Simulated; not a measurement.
# Co2N3: one candidate structure, part 2 of 2

Where does Co2N3 go from the start given, A-type sesquioxide type (P-3m1, No. 164)?

DFT PBE, scalar-relativistic, plane waves, PAW. The steps go on from the part before.

**4. The relaxation**

Input file input.yaml:

```yaml
crystal:
  lattice:
    - [2.8295634722, 0.0, 0.0]
    - [-1.4147817361, 2.4504738485, 0.0]
    - [0.0, 0.0, 7.3998032612]
  atoms:
    - { symbol: Co, position: [0.3333333333, 0.6666666667, 0.1806674984] }
    - { symbol: Co, position: [0.6666666667, 0.3333333333, 0.8193325016] }
    - { symbol: "N", position: [0.0, 0.0, 0.0] }
    - { symbol: "N", position: [0.3333333333, 0.6666666667, 0.7187364412] }
    - { symbol: "N", position: [0.6666666667, 0.3333333333, 0.2812635588] }
basis:
  ecutwfc: 420
kpoints:
  mp_grid: { grid: [18, 18, 6] }
hamiltonian:
  xc: pbe
scf:
  occupations: { method: gaussian, width: 0.1 }
output:
  forces: true
  stress: true
  eigenvalues: true
relax:
  adjacent_minimum: "off"
  f_tol: 0.01
  max_steps: 80
  cell: { stress_tol: 0.05 }
```

On the command line:

```
dft run input.yaml --threads 1 --pin off --max-ram 2560MiB --backend cpu --events-out ev --progress --plain --runs-dir out
```

Output:

```text
Warning: RAYON_NUM_THREADS=1 ignored (pool sized by the plan → 1); use --threads N
Engine: dft, x86_64-unknown-linux-gnu
Pseudopotentials: kind: paw
Pseudopotential: Co, paw, valence charge 17, recommended cutoff 420 eV (normal), Co.paw
Pseudopotential: N, paw, valence charge 5, recommended cutoff 420 eV (normal), N.paw
Functional definition: PBE
  parameter kappa = 0.804
  parameter beta = 0.06672455060314922
  exchange = pbe_x(kappa = kappa, mu = beta*pi^2/3)
  correlation = pbe_c(beta = beta)
Crystal: 5 atoms, lattice volume = 51.309 Å³
Basis set: ecut = 420 eV, 997 PW (Γ), exchange–correlation on 40×40×100 points (8 copies of the dense FFT grid, shifted against one another)
Bands: 30, of which v1, the nominal top of the filled ones, is band 25 counted from 1 (24 counted from 0)
Symmetry: 12 space group operations
Space group: P-3m1 (ITA 164), of the structure as read, at distance tolerance 3.7e-5 Å
k-points: 202 of 1944
Non-local potential: Co, projectors of the file, l = 0: 3, l = 1: 2, l = 2: 3, l = 3: 1
Non-local potential: N, projectors of the file, l = 0: 2, l = 1: 2, l = 2: 1
PAW form: soft (Blöchl's): semilocal exchange-correlation on the pseudo side does not see the compensation charge
PAW one-centre angular grid: Co, 590 points (default); XC on 64 Gauss nodes
PAW one-centre angular grid: N, 110 points (default); XC on 64 Gauss nodes
Initial density: superposition of atomic densities (neutral atoms: chi_scale 0, normalization atom), corrected by the library's trained network
Initial wavefunctions: pseudopotential atomic-orbital guess
Functional: x = pbe(κ = 0.804, μ = 0.2195149727645171), c = pbe(β = 0.06672455060314922)
SCF iter   1: F=—  HF=-11400.709316 eV  |F-HF|=—  |Δ(HF+E_count)|=         —  Δρ=1.37e-2  dr2=2.09e-1  ethr=1.77e-3  ⟨swp⟩=6.2  Hψ=24571  notcnv=0
preconditioner: auto → LDOS  [metal: Δε(μ)=0.001 eV  Ē_g=7.177 eV  σ=0.100 eV  W_gap=0.00  n_scr=24 (ndim 8)  ℏωp=29.8 eV  f_vac=0.168  D(μ)=3.71/eV (n_scr^D=50)  β→1.0]
SCF iter   2: F=—  HF=-11400.690635 eV  |F-HF|=—  |Δ(HF+E_count)|=   1.87e-2  Δρ=6.01e-3  dr2=1.12e-2  ethr=4.26e-4  ⟨swp⟩=2.0  Hψ=8972  notcnv=0  defer=134
SCF iter   3: F=—  HF=-11400.690721 eV  |F-HF|=—  |Δ(HF+E_count)|=   8.51e-5  Δρ=2.38e-3  dr2=2.87e-3  ethr=2.28e-5  ⟨swp⟩=2.0  Hψ=9104  notcnv=0  defer=134
SCF iter   4: F=—  HF=-11400.690628 eV  |F-HF|=—  |Δ(HF+E_count)|=   9.27e-5  Δρ=1.75e-3  dr2=1.39e-3  ethr=5.86e-6  ⟨swp⟩=2.3  Hψ=8539  notcnv=0  defer=134
SCF iter   5: F=—  HF=-11400.690513 eV  |F-HF|=—  |Δ(HF+E_count)|=   1.15e-4  Δρ=9.11e-4  dr2=3.22e-4  ethr=2.83e-6  ⟨swp⟩=1.0  Hψ=5926  notcnv=0  defer=134
SCF iter   6: F=—  HF=-11400.690482 eV  |F-HF|=—  |Δ(HF+E_count)|=   3.09e-5  Δρ=2.56e-4  dr2=2.73e-5  ethr=6.58e-7  ⟨swp⟩=1.0  Hψ=5929  notcnv=0  defer=134
SCF iter   7: F=—  HF=-11400.690371 eV  |F-HF|=—  |Δ(HF+E_count)|=   1.11e-4  Δρ=2.34e-5  dr2=9.27e-8  ethr=2.04e-10  ⟨swp⟩=8.0  Hψ=34386  notcnv=0
SCF iter   8: F=-11400.690371 eV  HF=-11400.690371 eV  |F-HF|=3.54e-8  |Δ(HF+E_count)|=   7.79e-8  Δρ=1.03e-5  dr2=4.33e-8  ethr=1.89e-10  ⟨swp⟩=3.0  Hψ=23236  notcnv=0
SCF 1 converged in 8 iterations: F = -11400.690371 eV  dr2 = 4.33e-8
relax step   1: F+E_penalty+E_count = -11400.69037077 eV  Δ(F+E_penalty+E_count) = +0.000e0 eV  max|allowed force component| = 4.430e-2 eV/Å  Δτ_max = 0.0000 Å  P = -0.217 GPa  Ω = 51.309 Å³  (8 SCF iters, dr2 threshold 1.00e-7 eV, accepted)
Crystal: 5 atoms, lattice volume = 51.576 Å³
Basis set: ecut = 420 eV, 1009 PW (Γ), exchange–correlation on 40×40×100 points (8 copies of the dense FFT grid, shifted against one another)
Initial density: handed on by an earlier stage of this run
Initial wavefunctions: those handed on with the density
iter 1 solved again at ethr=6.48e-6 eV; its pass at ethr=3.10e-3 eV (dr2=3.17e-3 eV) is discarded
SCF iter   1: F=—  HF=-11400.689899 eV  |F-HF|=—  |Δ(HF+E_count)|=         —  Δρ=2.97e-3  dr2=3.11e-3  ethr=6.48e-6  ⟨swp⟩=2.0  Hψ=27596  notcnv=0
preconditioner: auto → LDOS  [metal: Δε(μ)=0.002 eV  Ē_g=7.176 eV  σ=0.100 eV  W_gap=0.01  n_scr=24 (ndim 8)  ℏωp=29.7 eV  f_vac=0.171  D(μ)=4.19/eV (n_scr^D=50)  β→1.0]
SCF iter   2: F=—  HF=-11400.689898 eV  |F-HF|=—  |Δ(HF+E_count)|=   5.27e-7  Δρ=7.86e-4  dr2=2.63e-4  ethr=6.34e-6  ⟨swp⟩=1.2  Hψ=6551  notcnv=0
SCF iter   3: F=—  HF=-11400.689886 eV  |F-HF|=—  |Δ(HF+E_count)|=   1.21e-5  Δρ=6.96e-4  dr2=2.30e-4  ethr=5.38e-7  ⟨swp⟩=2.0  Hψ=9428  notcnv=0
SCF iter   4: F=—  HF=-11400.689859 eV  |F-HF|=—  |Δ(HF+E_count)|=   2.68e-5  Δρ=2.26e-4  dr2=2.23e-5  ethr=4.70e-7  ⟨swp⟩=2.9  Hψ=9720  notcnv=0
SCF iter   5: F=—  HF=-11400.689720 eV  |F-HF|=—  |Δ(HF+E_count)|=   1.40e-4  Δρ=9.64e-5  dr2=3.15e-6  ethr=4.56e-8  ⟨swp⟩=2.8  Hψ=8996  notcnv=0
SCF iter   6: F=—  HF=-11400.689720 eV  |F-HF|=—  |Δ(HF+E_count)|=   1.21e-7  Δρ=3.57e-5  dr2=4.42e-7  ethr=6.43e-9  ⟨swp⟩=1.0  Hψ=6066  notcnv=0
SCF iter   7: F=-11400.689720 eV  HF=-11400.689720 eV  |F-HF|=1.44e-8  |Δ(HF+E_count)|=   1.50e-8  Δρ=6.92e-6  dr2=1.79e-8  ethr=4.06e-10  ⟨swp⟩=5.5  Hψ=23182  notcnv=0
SCF 2 converged in 7 iterations: F = -11400.689720 eV  dr2 = 1.79e-8
relax step   2: F+E_penalty+E_count = -11400.68971964 eV  Δ(F+E_penalty+E_count) = +6.511e-4 eV  max|allowed force component| = 2.277e-2 eV/Å  Δτ_max = 0.0133 Å  P = -0.129 GPa  Ω = 51.576 Å³  energy of the carried Pulay correction = -1.097e-3 eV  (7 SCF iters, dr2 threshold 1.99e-7 eV, accepted)
Crystal: 5 atoms, lattice volume = 51.876 Å³
iter 1 solved again at ethr=6.91e-6 eV; its pass at ethr=3.10e-3 eV (dr2=3.39e-3 eV) is discarded
SCF iter   1: F=—  HF=-11400.688830 eV  |F-HF|=—  |Δ(HF+E_count)|=         —  Δρ=3.23e-3  dr2=3.30e-3  ethr=6.91e-6  ⟨swp⟩=2.0  Hψ=27651  notcnv=0
preconditioner: auto → LDOS  [metal: Δε(μ)=0.006 eV  Ē_g=7.181 eV  σ=0.100 eV  W_gap=0.03  n_scr=24 (ndim 8)  ℏωp=29.6 eV  f_vac=0.178  D(μ)=4.20/eV (n_scr^D=50)  β→1.0]
SCF iter   2: F=—  HF=-11400.688865 eV  |F-HF|=—  |Δ(HF+E_count)|=   3.51e-5  Δρ=8.84e-4  dr2=3.18e-4  ethr=6.73e-6  ⟨swp⟩=2.0  Hψ=9237  notcnv=0
SCF iter   3: F=—  HF=-11400.688855 eV  |F-HF|=—  |Δ(HF+E_count)|=   1.06e-5  Δρ=8.62e-4  dr2=3.31e-4  ethr=6.50e-7  ⟨swp⟩=2.0  Hψ=9428  notcnv=0
SCF iter   4: F=—  HF=-11400.688815 eV  |F-HF|=—  |Δ(HF+E_count)|=   4.00e-5  Δρ=3.26e-4  dr2=4.15e-5  ethr=6.50e-7  ⟨swp⟩=2.0  Hψ=8484  notcnv=0
SCF iter   5: F=—  HF=-11400.688657 eV  |F-HF|=—  |Δ(HF+E_count)|=   1.58e-4  Δρ=9.48e-5  dr2=3.48e-6  ethr=8.47e-8  ⟨swp⟩=2.7  Hψ=8799  notcnv=0
SCF iter   6: F=—  HF=-11400.688657 eV  |F-HF|=—  |Δ(HF+E_count)|=   2.96e-8  Δρ=4.55e-5  dr2=7.21e-7  ethr=7.10e-9  ⟨swp⟩=1.3  Hψ=6172  notcnv=0
SCF iter   7: F=-11400.688656 eV  HF=-11400.688656 eV  |F-HF|=2.48e-8  |Δ(HF+E_count)|=   5.49e-8  Δρ=9.01e-6  dr2=2.91e-8  ethr=1.00e-10  ⟨swp⟩=5.2  Hψ=28666  notcnv=0
SCF 3 converged in 7 iterations: F = -11400.688656 eV  dr2 = 2.91e-8
relax step   3: F+E_penalty+E_count = -11400.68865644 eV  Δ(F+E_penalty+E_count) = +1.063e-3 eV  max|allowed force component| = 2.321e-3 eV/Å  Δτ_max = 0.0148 Å  P = +0.009 GPa  Ω = 51.876 Å³  energy of the carried Pulay correction = -2.324e-3 eV  (7 SCF iters, dr2 threshold 4.92e-8 eV, accepted)
[... from here on, the SCF cycles and remarks between the steps are left out ...]
relax step   4: F+E_penalty+E_count = -11400.68864744 eV  Δ(F+E_penalty+E_count) = +9.006e-6 eV  max|allowed force component| = 1.259e-3 eV/Å  Δτ_max = 0.0001 Å  P = +0.006 GPa  Ω = 51.879 Å³  energy of the carried Pulay correction = -2.337e-3 eV  (5 SCF iters, dr2 threshold 7.59e-9 eV, accepted)
relax step   5: F+E_penalty+E_count = -11400.69110910 eV  Δ(F+E_penalty+E_count) = -2.462e-3 eV  max|allowed force component| = 1.296e-3 eV/Å  Δτ_max = 0.0000 Å  P = +0.081 GPa  Ω = 51.879 Å³  stress off target by 1.18e-1 GPa  SCF on the basis re-selected at this cell (its energy is not comparable with the rows above)  (8 SCF iters)
relax step   6: F+E_penalty+E_count = -11400.68985545 eV  Δ(F+E_penalty+E_count) = +1.254e-3 eV  max|allowed force component| = 5.995e-2 eV/Å  Δτ_max = 0.0067 Å  P = -0.411 GPa  Ω = 52.160 Å³  energy of the carried Pulay correction = -1.105e-3 eV  (7 SCF iters, dr2 threshold 3.50e-8 eV, rejected (line search))
relax step   7: F+E_penalty+E_count = -11400.69070253 eV  Δ(F+E_penalty+E_count) = +4.066e-4 eV  max|allowed force component| = 2.566e-3 eV/Å  Δτ_max = 0.0042 Å  P = +0.017 GPa  Ω = 52.001 Å³  energy of the carried Pulay correction = -4.697e-4 eV  (10 SCF iters, accepted)
relax step   8: F+E_penalty+E_count = -11400.68975190 eV  Δ(F+E_penalty+E_count) = +9.506e-4 eV  max|allowed force component| = 9.171e-4 eV/Å  Δτ_max = 0.0102 Å  P = -0.005 GPa  Ω = 52.258 Å³  energy of the carried Pulay correction = -1.477e-3 eV  (10 SCF iters, accepted)
relax step   9: F+E_penalty+E_count = -11400.69132210 eV  Δ(F+E_penalty+E_count) = -1.570e-3 eV  max|allowed force component| = 8.837e-4 eV/Å  Δτ_max = 0.0000 Å  P = +0.018 GPa  Ω = 52.258 Å³  stress off target by 5.60e-2 GPa  SCF on the basis re-selected at this cell (its energy is not comparable with the rows above)  (8 SCF iters)
relax step  10: F+E_penalty+E_count = -11400.69051561 eV  Δ(F+E_penalty+E_count) = +8.065e-4 eV  max|allowed force component| = 6.257e-4 eV/Å  Δτ_max = 0.0087 Å  P = +0.015 GPa  Ω = 52.480 Å³  energy of the carried Pulay correction = -8.580e-4 eV  (8 SCF iters, dr2 threshold 7.85e-9 eV, accepted)
iter 1 solved again at ethr=9.21e-8 eV; its pass at ethr=3.10e-3 eV (dr2=4.51e-5 eV) is discarded
SCF iter   1: F=—  HF=-11400.690988 eV  |F-HF|=—  |Δ(HF+E_count)|=         —  Δρ=1.70e-4  dr2=5.12e-7  ethr=9.21e-8  ⟨swp⟩=5.0  Hψ=46417  notcnv=0
preconditioner: auto → LDOS  [metal: Δε(μ)=0.004 eV  Ē_g=7.179 eV  σ=0.100 eV  W_gap=0.02  n_scr=24 (ndim 8)  ℏωp=29.4 eV  f_vac=0.183  D(μ)=4.17/eV (n_scr^D=50)  β→1.0]
SCF iter   2: F=—  HF=-11400.691339 eV  |F-HF|=—  |Δ(HF+E_count)|=   3.51e-4  Δρ=8.78e-5  dr2=2.98e-6  ethr=1.05e-9  ⟨swp⟩=3.2  Hψ=13200  notcnv=0
SCF iter   3: F=—  HF=-11400.691339 eV  |F-HF|=—  |Δ(HF+E_count)|=   2.05e-7  Δρ=1.93e-5  dr2=1.02e-7  ethr=1.05e-9  ⟨swp⟩=2.7  Hψ=10839  notcnv=0
SCF iter   4: F=—  HF=-11400.691339 eV  |F-HF|=—  |Δ(HF+E_count)|=   3.30e-8  Δρ=3.72e-5  dr2=4.79e-7  ethr=2.09e-10  ⟨swp⟩=2.0  Hψ=11043  notcnv=0  recentre
SCF iter   5: F=—  HF=-11400.691339 eV  |F-HF|=—  |Δ(HF+E_count)|=   4.67e-8  Δρ=2.97e-6  dr2=3.52e-9  ethr=2.09e-10  ⟨swp⟩=2.0  Hψ=8829  notcnv=0
SCF iter   6: F=—  HF=-11400.691339 eV  |F-HF|=—  |Δ(HF+E_count)|=   2.67e-9  Δρ=7.64e-7  dr2=4.74e-10  ethr=7.19e-12  ⟨swp⟩=2.3  Hψ=9603  notcnv=0
SCF iter   7: F=-11400.691339 eV  HF=-11400.691339 eV  |F-HF|=5.46e-12  |Δ(HF+E_count)|=   1.03e-9  Δρ=2.11e-7  dr2=2.39e-11  ethr=1.00e-12  ⟨swp⟩=4.5  Hψ=26568  notcnv=0
SCF 11 converged in 7 iterations: F = -11400.691339 eV  dr2 = 2.39e-11
relax step  11: F+E_penalty+E_count = -11400.69133922 eV  Δ(F+E_penalty+E_count) = -8.236e-4 eV  max|allowed force component| = 6.655e-4 eV/Å  Δτ_max = 0.0000 Å  P = +0.021 GPa  Ω = 52.480 Å³  stress off target by 4.73e-2 GPa  SCF on the basis re-selected at this cell (its energy is not comparable with the rows above)  (7 SCF iters)
basis re-selected at this cell: Δ(F+E_penalty+E_count) = -8.236e-4 eV, ΔP = +0.006 GPa vs the last step (what re-selecting the basis moved, of the pressure what is left beyond the Pulay correction that the steps carried, after the strain that the cell walked since its last selection, with what the two solves' SCF thresholds leave and, on support functions, any second-order correction that the steps lacked; it is no measure of the basis error at this ecutwfc). This SCF's stress stands 4.73e-2 GPa from its target on what of the cell is left free (relax.cell.stress_tol is 5.00e-2 GPa) and its largest allowed force component is 6.65e-4 eV/Å (relax.f_tol is 1.00e-2 eV/Å): within both
SCF converged after 7 iterations
Free energy (F): -11400.691339 eV
Harris-Foulkes:  -11400.691339 eV  (|F-HF|=5.46e-12)
Internal energy: -11400.670486 eV  (E = F + TS)
E sigma→0 (E₀):  -11400.680913 eV
Entropy (-TS):   -0.020853 eV (-4.171 meV/atom)
Fermi energy:    10.116422 eV
--- Per-component energies (eV) ---
  E_band       = -780.495282
  E_kinetic    = 1289.273074
  E_local      = -10538.278126  (includes V_loc(G=0)·N_el)
  E_nonlocal   = 1037.938679
  E_hartree    = 4542.055338
  E_xc         = -495.907318
  E_vxc        = -636.394893  (∫ρ·V_xc dr)
  E_paw        = -3401.570067  (= ΣΔE_a)
  E_vpaw       = -1017.145261  (= ΣTr[D̂ρ^β])
  E_aug_tail   = 0.000474  (compensation charges beyond the density's cutoff)
  E_ewald      = -3834.182540
  E_smearing   = -0.020853  (= −TS)
  E_closure    = 0.000000  (closes the sum)
  Σ components = -11400.691339   (vs F -11400.691339, Δ=0.00e0)
--- Forces (eV/Å), atoms counted from 1 ---
  atom   1  Co    -0.00000000    -0.00000000    -0.00026189
  atom   2  Co    -0.00000000     0.00000000     0.00026189
  atom   3  N      0.00000000     0.00000000     0.00000000
  atom   4  N      0.00000000     0.00000000    -0.00066548
  atom   5  N      0.00000000    -0.00000000     0.00066548
  max |Σ_I F_I| component: 7.40e-17 eV/Å
--- Stress (GPa, compression-positive) ---
        0.008314       0.000000       0.000000
       -0.000000       0.008314       0.000000
        0.000000       0.000000       0.047319
  P = ⅓ Tr σ = 0.0213 GPa (0.213 kbar)
--- Band table (eV; the first three rows and the last of 202) ---
  k-point 0: bands = ["-85.8568", "-85.8558", "-49.1722", "-49.1722", "-49.1711", "-49.1711", "-48.9805", "-48.9663", "-7.0956", "-5.8732", "-3.8759", "4.0342", "4.4634", "4.4634", "4.8610", "4.8610", "5.0811", "8.0507", "8.0507", "8.2090", "8.2090", "8.2268", "10.0723", "10.0723", "10.3335", "11.2581", "13.0951", "13.0951", "13.8377", "13.8377"]
  k-point 1: bands = ["-85.8568", "-85.8558", "-49.1723", "-49.1723", "-49.1711", "-49.1711", "-48.9805", "-48.9663", "-7.0905", "-5.8869", "-3.8625", "3.9374", "4.4628", "4.4628", "4.8615", "4.8615", "5.2022", "8.0509", "8.0509", "8.2052", "8.2089", "8.2089", "10.0709", "10.0709", "10.3806", "11.1780", "13.0973", "13.0973", "13.8360", "13.8360"]
  k-point 2: bands = ["-85.8568", "-85.8558", "-49.1723", "-49.1723", "-49.1711", "-49.1711", "-48.9805", "-48.9663", "-7.0800", "-5.9143", "-3.8358", "3.7832", "4.4618", "4.4618", "4.8626", "4.8626", "5.4073", "8.0512", "8.0512", "8.1597", "8.2090", "8.2090", "10.0684", "10.0684", "10.5161", "10.9781", "13.1022", "13.1022", "13.8326", "13.8326"]
  k-point 201: bands = ["-85.8481", "-85.8481", "-49.2288", "-49.2288", "-49.2221", "-49.2187", "-48.9622", "-48.9622", "-4.2996", "-4.2996", "-3.6559", "4.1072", "4.1072", "4.1751", "4.3661", "5.0904", "6.1098", "6.1098", "7.3946", "7.3946", "8.0630", "8.5322", "8.5322", "8.9831", "10.1090", "10.1090", "11.2087", "11.2087", "11.3231", "13.1808"]
--- Relaxed structure (8 steps of the walk, 7 accepted, 3 SCFs on fresh bases) ---
  F+E_penalty+E_count = -11400.69133922 eV   max|allowed force component| = 6.655e-4 eV/Å   (the final SCF, on the basis selected at the relaxed cell)
  cell:  # Å, volume = 52.4799 Å³
    - [2.8308799663330473, -1.779413275585069e-32, -4.6793672304774646e-18]
    - [-1.4154399831665236, 2.4516139659088556, 2.3396836152387053e-18]
    - [-1.223736354846304e-17, -3.426186264253429e-32, 7.5616969565196195]
  atoms:
    - { symbol: Co, position: [0.33333333333333326, 0.6666666666666665, 0.1764218708099025] }
    - { symbol: Co, position: [0.6666666666666666, 0.33333333333333326, 0.8235781291900972] }
    - { symbol: N, position: [-2.6805835305295522e-33, 4.748398663529422e-35, -9.377132957426725e-20] }
    - { symbol: N, position: [0.33333333333333326, 0.6666666666666665, 0.7256196437135278] }
    - { symbol: N, position: [0.6666666666666666, 0.33333333333333326, 0.2743803562864718] }
```

Run time: 4.7 min. Hardware: 1 thread of AMD EPYC 7R43 (Zen 3), shared host; peak memory 0.54 GiB.

Step by step:

| step | energy from step 1 (eV/cell) | largest force component (eV/Å) | pressure (GPa) | volume (Å³) |
| --- | --- | --- | --- | --- |
| 1 | 0.0000 | 0.0443 | -0.22 | 51.31 |
| 2 | 0.0007 | 0.0228 | -0.13 | 51.58 |
| 3 | 0.0017 | 0.0023 | 0.01 | 51.88 |
| 4 | 0.0017 | 0.0013 | 0.01 | 51.88 |
| 5 | -0.0007 | 0.0013 | 0.08 | 51.88 |
| 6 | 0.0005 | 0.0600 | -0.41 | 52.16 |
| 7 | -0.0003 | 0.0026 | 0.02 | 52.00 |
| 8 | 0.0006 | 0.0009 | 0.00 | 52.26 |
| 9 | -0.0010 | 0.0009 | 0.02 | 52.26 |
| 10 | -0.0001 | 0.0006 | 0.02 | 52.48 |
| 11 | -0.0010 | 0.0007 | 0.02 | 52.48 |

Step 1 is the start. Steps 5, 9, 11 each repeat the geometry before them on a plane-wave basis chosen anew, so the energy can jump there without any move. Step 6 was tried and not accepted. The walk judges its steps with a correction for the finite basis (Pulay term) that this column leaves out, so accepted steps can climb here and lower ones be refused.

|  | before | after | change |
| --- | --- | --- | --- |
| a (Å) | 2.830 | 2.831 | 0.0 % |
| b (Å) | 2.830 | 2.831 | 0.0 % |
| c (Å) | 7.400 | 7.562 | +2.2 % |
| volume (Å³/atom) | 10.26 | 10.50 | +2.3 % |
| shortest distance (Å) | 1.795 | 1.794 | 0.0 % |
| space group (0.01 Å) | P-3m1 | P-3m1 | same |

The run keeps the 12 symmetry operations of the start, so it could not have lowered the symmetry.

**5. Results**

What follows sums up all 2 parts. Changes of volume or cell count from the first structure of part 1.

Formation energies count from the elements, computed with the same settings in runs not shown here.

```
                          quantity                                                                       value
                              cell  a = 2.831 Å, b = 2.831 Å, c = 7.562 Å, α = 90.00°, β = 90.00°, γ = 120.00°
                       space group                                                             P-3m1 (No. 164)
                            volume                                                               10.50 Å³/atom
                   gap on the mesh                                                                none (metal)
formation energy from the elements                                                              +0.732 eV/atom
```

In words: The space group stayed P-3m1, and from the first guess the volume went from 8.06 to 10.50 Å³/atom. The formation energy of +0.73 eV/atom is positive, so the elements lie lower than this structure; another structure of the compound can lie lower. A spin-polarised run here lost its starting moments, which speaks against magnetism, though one start doesn't rule it out.
